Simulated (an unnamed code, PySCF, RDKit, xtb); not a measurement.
# Isomers of C5H7FO3, a sample narrowed down

Which of a sample of isomers of C5H7FO3 is the most stable in the gas at 298.15 K, and what are its properties? The sample is small against all isomers, and the most stable one of this formula need not be in it.

Plan: many cheap relaxations first (GFN2-xTB), then density-functional screening, relaxation at r2SCAN-D4/def2-SVP, vibrations (at GFN2-xTB) and a final energy. The numbers are computed, not measured.

### Step 1. Candidates

Isomers were taken from a list of plausible structures; this is a sample, not all of them. That gives 14 candidates.

| label | SMILES | spin |
| --- | --- | --- |
| c051 | COCOC(=O)/C=C\F | singlet |
| c186 | CC[C@@H]1OC(=O)O[C@@H]1F | singlet |
| c278 | O=C(O)[C@@H]1OCC[C@H]1F | singlet |
| c479 | O=COC[C@@H]1OC[C@H]1F | singlet |
| c533 | O=C1OCC(CF)CO1 | singlet |
| c541 | O=C[C@@]1(F)C[C@@H](CO)O1 | singlet |
| c545 | C[C@]1(F)COC(=O)CO1 | singlet |
| c644 | CO/C(F)=C/OC(C)=O | singlet |
| c681 | O=CC1(F)OCCCO1 | singlet |
| c711 | CC(=O)O/C=C\OCF | singlet |
| c748 | CC(=O)O/C(F)=C\CO | singlet |
| c916 | C[C@@H](C(=O)O)[C@]1(F)CO1 | singlet |
| c921 | CO[C@@H]1OC=CO[C@@H]1F | singlet |
| c932 | O=C(O)[C@]1(F)CCOC1 | singlet |

Candidates are built by distance geometry, with a force field where one applies, in up to four conformers (letters a to d).

### Step 2. Search with GFN2-xTB

All 45 starts are relaxed the same way. One of them, c479a (taken from a list of plausible isomers, embedded by distance geometry and MMFF94), in full:

The input, start.xyz:

```xyz
16
c479a
C      1.018355     0.045281    -1.576919
C      0.110366     0.856289     0.467167
C     -1.208818     0.139750     0.775198
C     -1.859672    -1.354883     2.029164
C     -1.254453    -1.389988     0.564617
F     -2.107641    -1.771936    -0.420052
O      1.477142    -0.937285    -1.078947
O      0.278109     0.963844    -0.944279
O     -1.429177    -0.021824     2.190494
H      1.092468     0.281824    -2.640203
H      0.988242     0.318657     0.957079
H      0.101734     1.856014     0.861854
H     -2.058027     0.694952     0.322244
H     -1.423344    -2.058314     2.748150
H     -2.971559    -1.462110     2.042817
H     -0.302786    -1.873933     0.540104
```

Launch:

```bash
xtb start.xyz --gfn 2 --opt
```

Standard output, shortened:

```text
* xtb version 6.7.1
[...]
          :  # basis functions                  43          :
[...]
          :  # electrons                        52          :
[...]
          :  Hamiltonian                  GFN2-xTB          :
[...]
          :  net charge                          0          :
          :  unpaired electrons                  0          :
[...]
   *** convergence criteria satisfied after 11 iterations ***
[...]
   *** GEOMETRY OPTIMIZATION CONVERGED AFTER 12 ITERATIONS ***
[...]
   *** convergence criteria satisfied after 3 iterations ***
[...]
         ::                     SUMMARY                     ::
         :::::::::::::::::::::::::::::::::::::::::::::::::::::
         :: total energy             -31.180271722148 Eh    ::
         :: gradient norm              0.000299469932 Eh/a0 ::
         :: HOMO-LUMO gap              4.596482789357 eV    ::
         ::.................................................::
         :: SCC energy               -31.416702889450 Eh    ::
         :: -> isotropic ES            0.069268548465 Eh    ::
         :: -> anisotropic ES          0.001348189227 Eh    ::
         :: -> anisotropic XC         -0.005291563782 Eh    ::
         :: -> dispersion             -0.010371045140 Eh    ::
         :: repulsion energy           0.236431167302 Eh    ::
         :: add. restraining           0.000000000000 Eh    ::
         :: total charge              -0.000000000000 e     ::
         :::::::::::::::::::::::::::::::::::::::::::::::::::::
[...]
        26        2.0000           -0.4284877             -11.6597 (HOMO)
        27                         -0.2595700              -7.0633 (LUMO)
[...]
          | TOTAL ENERGY              -31.180271722148 Eh   |
          | GRADIENT NORM               0.000299469932 Eh/α |
          | HOMO-LUMO GAP               4.596482789357 eV   |
           -------------------------------------------------
[...]
```

### Step 3. The minima found

45 of the 45 relaxations converged; 4 ended on a minimum already found. 41 distinct structures remain, the lowest 22 here:

| label | start | SMILES after | spin | energy (kcal/mol) |
| --- | --- | --- | --- | --- |
| c186b | drawn | CC[C@@H]1OC(=O)O[C@@H]1F | singlet | 0.0 |
| c186c | drawn | CC[C@@H]1OC(=O)O[C@@H]1F | singlet | 0.1 |
| c186d | drawn | CC[C@@H]1OC(=O)O[C@@H]1F | singlet | 1.3 |
| c533a | drawn | O=C1OCC(CF)CO1 | singlet | 7.9 |
| c533c | drawn | O=C1OCC(CF)CO1 | singlet | 8.4 |
| c533b | drawn | O=C1OCC(CF)CO1 | singlet | 9.0 |
| c545c | drawn | C[C@]1(F)COC(=O)CO1 | singlet | 17.4 |
| c545a | drawn | C[C@]1(F)COC(=O)CO1 | singlet | 17.9 |
| c278c | drawn | O=C(O)[C@@H]1OCC[C@H]1F | singlet | 18.5 |
| c278a | drawn | O=C(O)[C@@H]1OCC[C@H]1F | singlet | 19.1 |
| c932a | drawn | O=C(O)[C@]1(F)CCOC1 | singlet | 19.9 |
| c932b | drawn | O=C(O)[C@]1(F)CCOC1 | singlet | 20.4 |
| c545b | drawn | C[C@]1(F)COC(=O)CO1 | singlet | 21.0 |
| c932c | drawn | O=C(O)[C@]1(F)CCOC1 | singlet | 21.3 |
| c916b | drawn | C[C@@H](C(=O)O)[C@]1(F)CO1 | singlet | 32.7 |
| c916a | drawn | C[C@@H](C(=O)O)[C@]1(F)CO1 | singlet | 32.8 |
| c916d | drawn | C[C@@H](C(=O)O)[C@]1(F)CO1 | singlet | 33.1 |
| c916c | drawn | C[C@@H](C(=O)O)[C@]1(F)CO1 | singlet | 34.2 |
| c681a | drawn | O=CC1(F)OCCCO1 | singlet | 34.4 |
| c681b | drawn | O=CC1(F)OCCCO1 | singlet | 37.4 |
| c644a | drawn | CO/C(F)=C/OC(C)=O | singlet | 37.7 |
| c748a | drawn | CC(=O)O/C(F)=C\CO | singlet | 37.7 |

### Step 4. Second filter: single points

A choice of the minima (the low ones first, few conformers of a pattern, up to a cap) and the lowest that fell apart get a single point at r2SCAN-D4/def2-SVP on the tight-binding geometry, and one at HF/STO-3G for comparison. The lowest singlets are also tried as triplets at the same geometry (label ending in t). Within 30 kcal/mol but not screened, among others: c186d, c533b, c545b, c932c. The first, c186b:

The input, input.yaml:

```yaml
crystal:
  periodic: [false, false, false]
  atoms:
    - {symbol: C, position_ang: [0.844291, 0.052263, 2.236175]}
    - {symbol: C, position_ang: [0.762813, -0.247301, 0.745201]}
    - {symbol: C, position_ang: [0.118043, 0.912488, -0.008597]}
    - {symbol: C, position_ang: [-2.030376, 1.088151, -0.733323]}
    - {symbol: C, position_ang: [0.040344, 0.711299, -1.541794]}
    - {symbol: F, position_ang: [0.311629, -0.587697, -1.879887]}
    - {symbol: O, position_ang: [-1.250705, 1.053887, 0.347695]}
    - {symbol: O, position_ang: [-3.204041, 1.209698, -0.731525]}
    - {symbol: O, position_ang: [-1.269339, 0.999828, -1.866789]}
    - {symbol: H, position_ang: [1.259868, -0.800886, 2.764279]}
    - {symbol: H, position_ang: [1.478055, 0.915994, 2.420909]}
    - {symbol: H, position_ang: [-0.146973, 0.257832, 2.629450]}
    - {symbol: H, position_ang: [0.169325, -1.147025, 0.577854]}
    - {symbol: H, position_ang: [1.758255, -0.412709, 0.330503]}
    - {symbol: H, position_ang: [0.626556, 1.855542, 0.229192]}
    - {symbol: H, position_ang: [0.729506, 1.328244, -2.128597]}
basis:
  gaussian:
    orbitals: def2-SVP
hamiltonian:
  xc: {name: r2SCAN}
  dispersion: d4
scf:
  lower_state_search: "off"
```

Launch:

```bash
dft run input.yaml --threads 4 --pin off --max-ram 7830MiB --events-out events.jsonl --progress --plain --runs-dir runs
```

Standard output, shortened:

```text
Warning: RAYON_NUM_THREADS=4 ignored (pool sized by the plan → 4); use --threads N
Functional definition: r2SCAN
  name "r2SCAN"
[...]
1773 factors; their error is unknown
[...]
mean field -14139.74254009 eV, -519.6259540867 hartree, gradient 2.2e-6 eV, S^2 0.000000; 0 other end points of the search recorded, 0 dependent functions left out
reference -14139.74254961 eV, -519.6259544364 hartree; 35, 35 occupied and 126, 126 virtual orbitals, 1773 factors
Total energy: -14139.84218059 eV, -519.6296158075 hartree
Checks for a lower state left out: stability, starts, cluster_reference, orbital_swaps, neighbouring_geometries, increment
```

Wall time 2.7 s (4 threads of Arm Neoverse V1, shared host); peak memory 0.22 GiB.

Relative energies in kcal/mol, each column from its lowest structure that stays in one piece:

| label | SMILES | spin | GFN2-xTB | HF/STO-3G | r2SCAN-D4/def2-SVP |
| --- | --- | --- | --- | --- | --- |
| c186c | CC[C@@H]1OC(=O)O[C@@H]1F | singlet | 0.1 | 0.0 | 0.0 |
| c186b | CC[C@@H]1OC(=O)O[C@@H]1F | singlet | 0.0 | 0.0 | 0.2 |
| c545a | C[C@]1(F)COC(=O)CO1 | singlet | 17.9 | 18.6 | 12.7 |
| c545c | C[C@]1(F)COC(=O)CO1 | singlet | 17.4 | 17.9 | 13.9 |
| c932a | O=C(O)[C@]1(F)CCOC1 | singlet | 19.9 | 21.7 | 15.8 |
| c533a | O=C1OCC(CF)CO1 | singlet | 7.9 | 19.5 | 16.0 |
| c932b | O=C(O)[C@]1(F)CCOC1 | singlet | 20.4 | 22.1 | 16.1 |
| c533c | O=C1OCC(CF)CO1 | singlet | 8.4 | 20.5 | 16.3 |
| c278a | O=C(O)[C@@H]1OCC[C@H]1F | singlet | 19.1 | 21.9 | 16.4 |
| c278c | O=C(O)[C@@H]1OCC[C@H]1F | singlet | 18.5 | 21.9 | 16.4 |
| c545at | C[C@]1(F)COC(=O)CO1 | triplet | – | – | 128.2 |
| c186ct | CC[C@@H]1OC(=O)O[C@@H]1F | triplet | – | – | 152.5 |

### Step 5. Relaxing the best candidates

5 candidates are relaxed at r2SCAN-D4/def2-SVP (chosen among the lowest in one piece, one conformer a pattern). The first, c186c:

The input, input.yaml:

```yaml
crystal:
  periodic: [false, false, false]
  atoms:
    - {symbol: C, position_ang: [-0.875013, 1.359099, 1.668194]}
    - {symbol: C, position_ang: [-1.328823, -0.022232, 1.214288]}
    - {symbol: C, position_ang: [-0.983616, -0.271746, -0.250722]}
    - {symbol: C, position_ang: [-0.656129, -2.241963, -1.338813]}
    - {symbol: C, position_ang: [0.521198, -0.489997, -0.544905]}
    - {symbol: F, position_ang: [1.221820, -0.745988, 0.603223]}
    - {symbol: O, position_ang: [-1.559669, -1.487691, -0.709508]}
    - {symbol: O, position_ang: [-0.863996, -3.285736, -1.847980]}
    - {symbol: O, position_ang: [0.557007, -1.610877, -1.351439]}
    - {symbol: H, position_ang: [0.206442, 1.448455, 1.610659]}
    - {symbol: H, position_ang: [-1.324487, 2.134739, 1.052395]}
    - {symbol: H, position_ang: [-1.175579, 1.521834, 2.698916]}
    - {symbol: H, position_ang: [-2.411073, -0.116233, 1.311363]}
    - {symbol: H, position_ang: [-0.864229, -0.792768, 1.830666]}
    - {symbol: H, position_ang: [-1.371339, 0.542997, -0.876560]}
    - {symbol: H, position_ang: [1.026637, 0.351640, -1.031155]}
basis:
  gaussian:
    orbitals: def2-SVP
magnetization:
  spin_polarized: false
hamiltonian:
  xc: {name: r2SCAN}
  dispersion: d4
scf:
  lower_state_search: off
relax:
  f_tol: 0.006
```

Launch:

```bash
dft run input.yaml --threads 4 --pin off --max-ram 7830MiB --events-out events.jsonl --progress --plain --runs-dir runs
```

Standard output, shortened:

```text
Warning: RAYON_NUM_THREADS=4 ignored (pool sized by the plan → 4); use --threads N
[...]
[... 2 set-up lines as earlier in the session ...]
[...]
1773 factors; their error is unknown
[...]
mean field -14139.74896732 eV, -519.6261902829 hartree, gradient 6.0e-6 eV, S^2 0.000000; 0 other end points of the search recorded, 0 dependent functions left out
[...]
reference -14139.74897661 eV, -519.6261906242 hartree; 35, 35 occupied and 126, 126 virtual orbitals, 1773 factors
[...]
Atom 12 at    -2.443180    -0.065627     1.317904 Å, force     0.001360    -0.000363    -0.000951 eV/Å
Atom 13 at    -0.917931    -0.790229     1.858037 Å, force    -0.000742     0.000240     0.000219 eV/Å
Atom 14 at    -1.426601     0.440453    -0.902149 Å, force     0.000442    -0.000001     0.000364 eV/Å
Atom 15 at     0.995952     0.413780    -0.939941 Å, force    -0.000313    -0.003197     0.000760 eV/Å
Dipole moment:    -0.084491     0.995222     0.353879 e Å
Checks for a lower state left out: stability, starts, cluster_reference, orbital_swaps, neighbouring_geometries, increment
```

It took 29 s on 4 threads of Arm Neoverse V1, shared host; peak memory 0.23 GiB.

Energy change by step (eV): 0.0000, -0.0375, -0.0460, -0.0494, -0.0550, -0.0575, -0.0582, -0.0582, -0.0582.

After the run. Bond lengths: C1–C2 1.525 Å, C2–C3 1.513 Å, C3–C5 1.535 Å, C5–F6 1.372 Å, C3–O7 1.435 Å, C4–O7 1.348 Å, C4–O8 1.186 Å, C4–O9 1.379 Å, C5–O9 1.392 Å, C1–H10 1.101 Å, C1–H11 1.102 Å, C1–H12 1.100 Å, C2–H13 1.102 Å, C2–H14 1.101 Å, C3–H15 1.107 Å, C5–H16 1.100 Å. Some angles: C1–C2–C3 112.4°, C2–C3–C5 115.9°, C2–C3–O7 110.6°, C5–C3–O7 102.0°, C3–C5–F6 110.9°, C3–C5–O9 103.6°, F6–C5–O9 109.1°, C3–O7–C4 110.1°, O7–C4–O8 126.4°, O7–C4–O9 109.3°.

### Step 6. Ranking at r2SCAN-D4/def2-SVP

| label | spin | r2SCAN-D4/def2-SVP (kcal/mol) | r2SCAN-D4/def2-SVP, relaxed (kcal/mol) | time |
| --- | --- | --- | --- | --- |
| c186c | singlet | 0.0 | 0.0 | 29 s |
| c545a | singlet | 12.7 | 13.2 | 47 s |
| c278a | singlet | 16.4 | 14.3 | 2.9 min |
| c932a | singlet | 15.8 | 14.9 | 73 s |
| c533a | singlet | 16.0 | 16.2 | 25 s |

c186c: Bond lengths: C1–C2 1.525 Å, C2–C3 1.513 Å, C3–C5 1.535 Å, C5–F6 1.372 Å, C3–O7 1.435 Å, C4–O7 1.348 Å, C4–O8 1.186 Å, C4–O9 1.379 Å, C5–O9 1.392 Å, C1–H10 1.101 Å, C1–H11 1.102 Å, C1–H12 1.100 Å, C2–H13 1.102 Å, C2–H14 1.101 Å, C3–H15 1.107 Å, C5–H16 1.100 Å. Some angles: C1–C2–C3 112.4°, C2–C3–C5 115.9°, C2–C3–O7 110.6°, C5–C3–O7 102.0°, C3–C5–F6 110.9°, C3–C5–O9 103.6°, F6–C5–O9 109.1°, C3–O7–C4 110.1°, O7–C4–O8 126.4°, O7–C4–O9 109.3°.

c545a: Bond lengths: C1–C2 1.507 Å, C2–C3 1.518 Å, C4–C5 1.518 Å, C2–F6 1.399 Å, C3–O7 1.428 Å, C4–O7 1.350 Å, C4–O8 1.201 Å, C2–O9 1.386 Å, C5–O9 1.420 Å, C1–H10 1.099 Å, C1–H11 1.099 Å, C1–H12 1.099 Å, C3–H13 1.100 Å, C3–H14 1.103 Å, C5–H15 1.105 Å, C5–H16 1.100 Å. Some angles: C1–C2–C3 114.0°, C1–C2–F6 108.8°, C1–C2–O9 108.7°, C3–C2–F6 106.8°, C3–C2–O9 109.9°, F6–C2–O9 108.5°, C2–C3–O7 112.4°, C4–C5–O9 116.9°, C5–C4–O7 118.5°, C5–C4–O8 121.1°.

c278a: Bond lengths: C1–C2 1.524 Å, C3–C4 1.528 Å, C2–C5 1.535 Å, C4–C5 1.518 Å, C5–F6 1.386 Å, C1–O7 1.205 Å, C1–O8 1.348 Å, C2–O9 1.402 Å, C3–O9 1.432 Å, O8–H10 0.974 Å, C2–H11 1.103 Å, C3–H12 1.105 Å, C3–H13 1.101 Å, C4–H14 1.101 Å, C4–H15 1.100 Å, C5–H16 1.103 Å. Some angles: C1–C2–C5 109.5°, C1–C2–O9 110.8°, C5–C2–O9 105.9°, C2–C1–O7 125.1°, C2–C1–O8 111.1°, O7–C1–O8 123.8°, C3–C4–C5 101.7°, C4–C3–O9 105.9°, C2–C5–C4 101.1°, C2–C5–F6 108.6°.

c932a: Bond lengths: C1–C2 1.519 Å, C2–C3 1.528 Å, C3–C4 1.524 Å, C2–C5 1.541 Å, C2–F6 1.387 Å, C1–O7 1.208 Å, C1–O8 1.338 Å, C4–O9 1.418 Å, C5–O9 1.417 Å, O8–H10 0.974 Å, C3–H11 1.100 Å, C3–H12 1.101 Å, C4–H13 1.100 Å, C4–H14 1.109 Å, C5–H15 1.102 Å, C5–H16 1.106 Å. Some angles: C1–C2–C3 113.0°, C1–C2–C5 113.0°, C1–C2–F6 110.5°, C3–C2–C5 102.2°, C3–C2–F6 108.7°, C5–C2–F6 109.1°, C2–C1–O7 122.7°, C2–C1–O8 113.1°, O7–C1–O8 124.2°, C2–C3–C4 100.4°.

### Step 7. Are they minima? Harmonic frequencies

The lowest few in one piece go on as finalists (c932a, c533a drop out). In this search the thermal terms come from GFN2-xTB at its own nearest minimum. The first, c186c:

The input, start.xyz:

```xyz
16
c186c
C     -0.849318     1.374575     1.653823
C     -1.347130    -0.000205     1.221729
C     -0.997030    -0.314307    -0.216231
C     -0.629608    -2.246218    -1.375733
C      0.498479    -0.473968    -0.521559
F      1.189236    -0.856404     0.600517
O     -1.516662    -1.597942    -0.594218
O     -0.805986    -3.278639    -1.932833
O      0.533500    -1.509245    -1.451608
H      0.250200     1.430857     1.625972
H     -1.252133     2.173714     1.009931
H     -1.162637     1.592937     2.684980
H     -2.443180    -0.065627     1.317904
H     -0.917931    -0.790229     1.858037
H     -1.426601     0.440453    -0.902149
H      0.995952     0.413780    -0.939941
```

Launch:

```bash
xtb start.xyz --gfn 2 --ohess tight
```

Standard output, shortened:

```text
[...]
         ::                     SUMMARY                     ::
         :::::::::::::::::::::::::::::::::::::::::::::::::::::
         :: total energy             -31.247969854243 Eh    ::
         :: gradient norm              0.000217226157 Eh/a0 ::
         :: HOMO-LUMO gap              6.126109999279 eV    ::
         ::.................................................::
         :: SCC energy               -31.498841211232 Eh    ::
         :: -> isotropic ES            0.074806986624 Eh    ::
         :: -> anisotropic ES          0.003090049608 Eh    ::
         :: -> anisotropic XC         -0.006418874851 Eh    ::
         :: -> dispersion             -0.010506039902 Eh    ::
         :: repulsion energy           0.250871356988 Eh    ::
         :: add. restraining           0.000000000000 Eh    ::
         :: total charge               0.000000000000 e     ::
         :::::::::::::::::::::::::::::::::::::::::::::::::::::
[...]
          | TOTAL ENERGY              -31.247969854243 Eh   |
          | TOTAL ENTHALPY            -31.118578798369 Eh   |
          | TOTAL FREE ENERGY         -31.161535957625 Eh   |
          | GRADIENT NORM               0.000217222308 Eh/α |
[...]
```

### Step 8. Thermal terms of the finalists

As xtb prints them, at 298.15 K, with its own treatment of low modes:

| label | SMILES | spin | lowest mode (cm⁻¹) | zero-point (kcal/mol) | G − E (kcal/mol) |
| --- | --- | --- | --- | --- | --- |
| c186c | CC[C@@H]1OC(=O)O[C@@H]1F | singlet | 71 | 75.3 | 54.2 |
| c545a | C[C@]1(F)COC(=O)CO1 | singlet | 52 | 74.0 | 53.1 |
| c278a | O=C(O)[C@@H]1OCC[C@H]1F | singlet | 27 | 74.8 | 53.6 |

### Step 9. Energies at the top level

Each finalist gets a single point at CCSD(T)/def2-SVP + MP2/def2-TZVPP - MP2/def2-SVP.

c186c, CCSD(T)/def2-SVP:

The input, input.yaml:

```yaml
crystal:
  periodic: [false, false, false]
  atoms:
    - symbol: C
      position_ang: [-0.849318, 1.374575, 1.653823]
    - symbol: C
      position_ang: [-1.347130, -0.000205, 1.221729]
    - symbol: C
      position_ang: [-0.997030, -0.314307, -0.216231]
    - symbol: C
      position_ang: [-0.629608, -2.246218, -1.375733]
    - symbol: C
      position_ang: [0.498479, -0.473968, -0.521559]
    - symbol: F
      position_ang: [1.189236, -0.856404, 0.600517]
    - symbol: O
      position_ang: [-1.516662, -1.597942, -0.594218]
    - symbol: O
      position_ang: [-0.805986, -3.278639, -1.932833]
    - symbol: O
      position_ang: [0.533500, -1.509245, -1.451608]
    - symbol: H
      position_ang: [0.250200, 1.430857, 1.625972]
    - symbol: H
      position_ang: [-1.252133, 2.173714, 1.009931]
    - symbol: H
      position_ang: [-1.162637, 1.592937, 2.684980]
    - symbol: H
      position_ang: [-2.443180, -0.065627, 1.317904]
    - symbol: H
      position_ang: [-0.917931, -0.790229, 1.858037]
    - symbol: H
      position_ang: [-1.426601, 0.440453, -0.902149]
    - symbol: H
      position_ang: [0.995952, 0.413780, -0.939941]
basis:
  gaussian:
    orbitals: def2-SVP
correlation:
  method: ccsd_t
  frozen_orbitals: {O: 1, F: 1, H: 0, C: 1}
```

Launch:

```bash
dft run input.yaml --threads 4 --pin off --max-ram 7830MiB --events-out events.jsonl --progress --plain --runs-dir runs
```

Standard output, shortened:

```text
Warning: RAYON_NUM_THREADS=4 ignored (pool sized by the plan → 4); use --threads N
Functional definition: HF
  name "HF"
[...]
1610 factors; integrals over basis functions are off by at most 1.1e-3 eV
[...]
mean field -14070.12607431 eV, -517.0675961570 hartree, gradient 1.3e-6 eV, S^2 0.000000; 0 other end points of the search recorded, 0 dependent functions left out
9 core orbitals not correlated: weight in the atoms' cores, before any rotation towards them, 1.000 or more for the frozen orbitals, at most 0.000 for the correlated occupied ones
reference -14070.12607431 eV, -517.0675961570 hartree; 26, 26 occupied and 126, 126 virtual orbitals, 1610 factors
second order -37.99882556 eV of doubles, -0.00000000 eV of singles
cycle   1  -38.23489921 eV  change   -2.4e-1 eV  update   1.5e-1
[...]
cycle   9  -39.42694571 eV  change   -1.9e-5 eV  update   3.6e-5
perturbative correction -1.19850698 eV, -0.0440443191 hartree
Total energy: -14110.75152700 eV, -518.5605540064 hartree
```

It took 79 s on 4 threads of Arm Neoverse V1, shared host; peak memory 1.9 GiB.

### Step 10. c186c at MP2/def2-TZVPP

The input, input.yaml:

```yaml
basis:
  gaussian: {orbitals: def2-TZVPP}
crystal:
  periodic: [false, false, false]
  atoms:
    - {symbol: C, position_ang: [-0.849318, 1.374575, 1.653823]}
    - {symbol: C, position_ang: [-1.347130, -0.000205, 1.221729]}
    - {symbol: C, position_ang: [-0.997030, -0.314307, -0.216231]}
    - {symbol: C, position_ang: [-0.629608, -2.246218, -1.375733]}
    - {symbol: C, position_ang: [0.498479, -0.473968, -0.521559]}
    - {symbol: F, position_ang: [1.189236, -0.856404, 0.600517]}
    - {symbol: O, position_ang: [-1.516662, -1.597942, -0.594218]}
    - {symbol: O, position_ang: [-0.805986, -3.278639, -1.932833]}
    - {symbol: O, position_ang: [0.533500, -1.509245, -1.451608]}
    - {symbol: H, position_ang: [0.250200, 1.430857, 1.625972]}
    - {symbol: H, position_ang: [-1.252133, 2.173714, 1.009931]}
    - {symbol: H, position_ang: [-1.162637, 1.592937, 2.684980]}
    - {symbol: H, position_ang: [-2.443180, -0.065627, 1.317904]}
    - {symbol: H, position_ang: [-0.917931, -0.790229, 1.858037]}
    - {symbol: H, position_ang: [-1.426601, 0.440453, -0.902149]}
    - {symbol: H, position_ang: [0.995952, 0.413780, -0.939941]}
correlation: {method: mp2, frozen_orbitals: {O: 1, F: 1, H: 0, C: 1}}
```

Launch:

```bash
dft run input.yaml --threads 4 --pin off --max-ram 7830MiB --events-out events.jsonl --progress --plain --runs-dir runs
```

Standard output, shortened:

```text
Warning: RAYON_NUM_THREADS=4 ignored (pool sized by the plan → 4); use --threads N
[... 2 set-up lines as earlier in the session ...]
[...]
2342 factors; integrals over basis functions are off by at most 1.0e-3 eV
[...]
mean field -14086.83183881 eV, -517.6815216786 hartree, gradient 2.4e-6 eV, S^2 0.000000; 0 other end points of the search recorded, 0 dependent functions left out
9 core orbitals not correlated: weight in the atoms' cores, before any rotation towards them, 1.000 or more for the frozen orbitals, at most 0.000 for the correlated occupied ones
reference -14086.83183881 eV, -517.6815216786 hartree; 26, 26 occupied and 342, 342 virtual orbitals, 2342 factors
second order -47.81877242 eV of doubles, -0.00000000 eV of singles
Total energy: -14134.65061122 eV, -519.4388291522 hartree
```

Run time: 13 s. Hardware: 4 threads of Arm Neoverse V1, shared host; peak memory 1.6 GiB.

(Continued in part 2 of 2.)
